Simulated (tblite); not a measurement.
# C3H6B− (SMILES [BH3-]C1=CC1): GFN2-xTB (GBe ε = 8.93, born kernel p16, electronic temperature 100 K)

What is the energy change on altering one bond length of C3H6B− at GFN2-xTB (GBe ε = 8.93, born kernel p16, electronic temperature 100 K)? The job is set up through an ASE script.

The calculation is run with tblite 0.8.0.

6 further runs of the same task are left out: 6 set aside as unsound or not needed.

## (1) The molecule

C3H6B− has 10 atoms, charge -1, and is taken as a singlet. As SMILES, `[BH3-]C1=CC1`. Geometry: relaxed at GFN2-xTB.

Bond lengths: B1–C2 1.590 Å, C2–C3 1.308 Å, C2–C4 1.528 Å, C3–C4 1.482 Å, B1–H5 1.225 Å, B1–H6 1.221 Å, B1–H7 1.225 Å, C3–H8 1.069 Å, C4–H9 1.096 Å, C4–H10 1.096 Å. Some angles: B1–C2–C3 153.2°, B1–C2–C4 144.3°, C3–C2–C4 62.4°, C2–C3–C4 66.1°, C2–C4–C3 51.5°, C2–B1–H5 108.6°, C2–B1–H6 111.3°, C2–B1–H7 108.5°, C2–C3–H8 153.1°, C4–C3–H8 140.8°.

## (2) Energy and gradient at GFN2-xTB (GBe ε = 8.93, born kernel p16, electronic temperature 100 K)

The input, input.sdf:

```

     RDKit          3D

 10 10  0  0  0  0  0  0  0  0999 V2000
   -0.9964    0.8867   -0.8242 B   0  0  0  0  0  0  0  0  0  0  0  0
   -0.0646   -0.1470   -0.0548 C   0  0  0  0  0  0  0  0  0  0  0  0
    0.3310   -1.3539    0.2588 C   0  0  0  0  0  0  0  0  0  0  0  0
    1.1024   -0.2765    0.9231 C   0  0  0  0  0  0  0  0  0  0  0  0
   -0.8658    0.7078   -2.0289 H   0  0  0  0  0  0  0  0  0  0  0  0
   -0.7064    2.0390   -0.5428 H   0  0  0  0  0  0  0  0  0  0  0  0
   -2.1607    0.6643   -0.5151 H   0  0  0  0  0  0  0  0  0  0  0  0
    0.2807   -2.4202    0.1968 H   0  0  0  0  0  0  0  0  0  0  0  0
    0.9574   -0.0602    1.9880 H   0  0  0  0  0  0  0  0  0  0  0  0
    2.1225   -0.0399    0.5991 H   0  0  0  0  0  0  0  0  0  0  0  0
  2  1  1  0
  3  2  2  0
  4  3  1  0
  4  2  1  0
  5  1  1  0
  6  1  1  0
  7  1  1  0
  8  3  1  0
  9  4  1  0
 10  4  1  0
M  CHG  1   1  -1
M  END
$$$$
```

The input, run.py:

```python
import json
import numpy as np
from ase.io import read
from tblite.ase import TBLite
from ase.units import Hartree
from ase.units import Debye

system = read("input.sdf")
start = system.get_positions()

system.calc = TBLite(
    method="GFN2-xTB",
    charge=-1,
    electronic_temperature=100,
    spin_polarization=1.0,
    solvation=("gbe", 8.93, "p16"),
)
print(f"E: {system.get_potential_energy() / Hartree:.6f} Eh")
print(f"Dipole: {np.linalg.norm(system.get_dipole_moment()) / Debye:.4f} D")
for a, q in zip(system, system.get_charges()):
    print(f"{a.symbol}{a.index + 1} {q:+.4f}")
print("Forces (eV/angstrom):")
for a, F in zip(system, system.get_forces()):
    print(f"{a.symbol:<2} {F[0]:11.6f} {F[1]:11.6f} {F[2]:11.6f}")
json.dump(dict(energy=system.get_potential_energy(), forces=system.get_forces().tolist(), dipole=system.get_dipole_moment().tolist(), charges=system.get_charges().tolist(),
               symbols=system.get_chemical_symbols(), start=start.tolist(), final=system.positions.tolist()), open("results.json", "w"))
```

Launch:

```bash
$ python run.py
```

Standard output:

```text
------------------------------------------------------------
  cycle        total energy    energy error   density error
------------------------------------------------------------
      1     -10.85633566683  -1.1030316E+01   1.5341810E-01
      2     -10.87757955566  -2.1243889E-02   9.2633695E-02
      3     -10.87336074743   4.2188082E-03   2.8865591E-02
      4     -10.88597831598  -1.2617569E-02   1.4379201E-02
      5     -10.88780392084  -1.8256049E-03   6.0929235E-03
      6     -10.88759482854   2.0909231E-04   4.9577094E-03
      7     -10.88802017694  -4.2534841E-04   7.5214704E-04
      8     -10.88802160237  -1.4254303E-06   3.4035335E-04
      9     -10.88801872527   2.8771028E-06   4.0214380E-04
     10     -10.88802242046  -3.6951880E-06   3.6646830E-05
     11     -10.88802244519  -2.4729076E-08   1.1364829E-05
------------------------------------------------------------

 total:                                   0.004 sec
E: -10.888022 Eh
Dipole: 5.0930 D
B1 +0.1703
C2 -0.0955
C3 -0.0987
C4 -0.0797
H5 -0.2626
H6 -0.2682
H7 -0.2630
H8 -0.0170
H9 -0.0428
H10 -0.0428
Forces (eV/angstrom):
B     0.094858   -0.152984    0.088963
C     0.114442   -0.112908    0.084828
C    -0.004219   -0.111990   -0.006631
C     0.140778    0.070779    0.119075
H    -0.013380    0.025917   -0.164754
H     0.002357    0.176323    0.005487
H    -0.169698    0.024498    0.007965
H    -0.028098    0.108098   -0.016961
H    -0.031702   -0.015926   -0.107005
H    -0.105338   -0.011808   -0.010967
```

Wall time 0.75 s (1 thread of Intel Xeon Platinum 8488C (Sapphire Rapids), shared host).

## (3) The distorted shape at the same level

input.sdf: that of step 2 with these lines changed.

```diff
@@ -10,3 +10,3 @@
    -0.7064    2.0390   -0.5428 H   0  0  0  0  0  0  0  0  0  0  0  0
-   -2.1607    0.6643   -0.5151 H   0  0  0  0  0  0  0  0  0  0  0  0
+   -2.0438    0.6867   -0.5461 H   0  0  0  0  0  0  0  0  0  0  0  0
     0.2807   -2.4202    0.1968 H   0  0  0  0  0  0  0  0  0  0  0  0
```

The input, run.py:

```python
# GFN2-xTB energy and gradient with ASE
import json
import numpy as np
from ase.io import read
from tblite.ase import TBLite
from ase.units import kcal, mol as mol_
from ase.units import Debye

molecule = read("input.sdf")
start = molecule.get_positions()

molecule.calc = TBLite(
    method="GFN2-xTB",
    charge=-1,
    multiplicity=1,
    electronic_temperature=100,
    spin_polarization=1.0,
    solvation=("gbe", 8.93, "p16"),
)
print(f"Energy: {molecule.get_potential_energy() / (kcal / mol_):.6f} kcal/mol")
print(f"Dipole: {np.linalg.norm(molecule.get_dipole_moment()) / Debye:.4f} D")
print("Charges:", np.round(molecule.get_charges(), 4))
print("Forces (eV/angstrom):")
for a, F in zip(molecule, molecule.get_forces()):
    print(f"{a.symbol:<2} {F[0]:11.6f} {F[1]:11.6f} {F[2]:11.6f}")
json.dump(dict(energy=molecule.get_potential_energy(), forces=molecule.get_forces().tolist(), dipole=molecule.get_dipole_moment().tolist(), charges=molecule.get_charges().tolist(),
               symbols=molecule.get_chemical_symbols(), start=start.tolist(), final=molecule.positions.tolist()), open("results.json", "w"))
```

Launch:

```bash
$ python run.py
```

Standard output:

```text
------------------------------------------------------------
  cycle        total energy    energy error   density error
------------------------------------------------------------
      1     -10.85267696932  -1.1039583E+01   1.5510238E-01
      2     -10.87010055087  -1.7423582E-02   9.3149886E-02
      3     -10.86263222773   7.4683231E-03   3.1899080E-02
      4     -10.88037422197  -1.7741994E-02   1.2513968E-02
      5     -10.88102112380  -6.4690183E-04   6.8924024E-03
      6     -10.88099173290   2.9390899E-05   5.5688505E-03
      7     -10.88148812618  -4.9639327E-04   8.0764837E-04
      8     -10.88148873793  -6.1175289E-07   3.4788529E-04
      9     -10.88148558084   3.1570871E-06   4.1106140E-04
     10     -10.88148932193  -3.7410878E-06   6.0288045E-05
     11     -10.88148939598  -7.4047001E-08   8.7566438E-06
------------------------------------------------------------

 total:                                   0.005 sec
Energy: -6828.237686 kcal/mol
Dipole: 4.8279 D
Charges: [ 0.1542 -0.0985 -0.1022 -0.0806 -0.2725 -0.2793 -0.2075 -0.0213 -0.0457
 -0.0465]
Forces (eV/angstrom):
B     2.511917    0.306223   -0.543438
C     0.260888   -0.122092    0.077897
C    -0.006122   -0.118235    0.004115
C     0.136286    0.046783    0.120551
H     0.123316    0.036976   -0.301086
H     0.160119    0.306537   -0.014506
H    -3.047793   -0.529657    0.774396
H    -0.022054    0.097161   -0.017121
H    -0.030915   -0.011092   -0.094101
H    -0.085642   -0.012604   -0.006707
```

Run time: 0.75 s. Hardware: 1 thread of Intel Xeon Platinum 8488C (Sapphire Rapids), shared host.

## (4) What came out

At GFN2-xTB (GBe ε = 8.93, born kernel p16, electronic temperature 100 K):

| quantity | value |
| --- | --- |
| first shape: total energy | -10.88802 Eh |
| first shape: largest force on an atom | 0.201 eV/Å |
| distorted shape: total energy | -10.88149 Eh |
| distorted shape: largest force on an atom | 3.189 eV/Å |
| energy change with the B1–H7 bond shortened from 1.225 to 1.102 Å | 0.178 eV |

In words: With the B1–H7 bond shortened from 1.225 to 1.102 Å the energy rises by 0.18 eV (4.1 kcal/mol). The first shape isn't relaxed at this level, so the change isn't measured from a minimum.
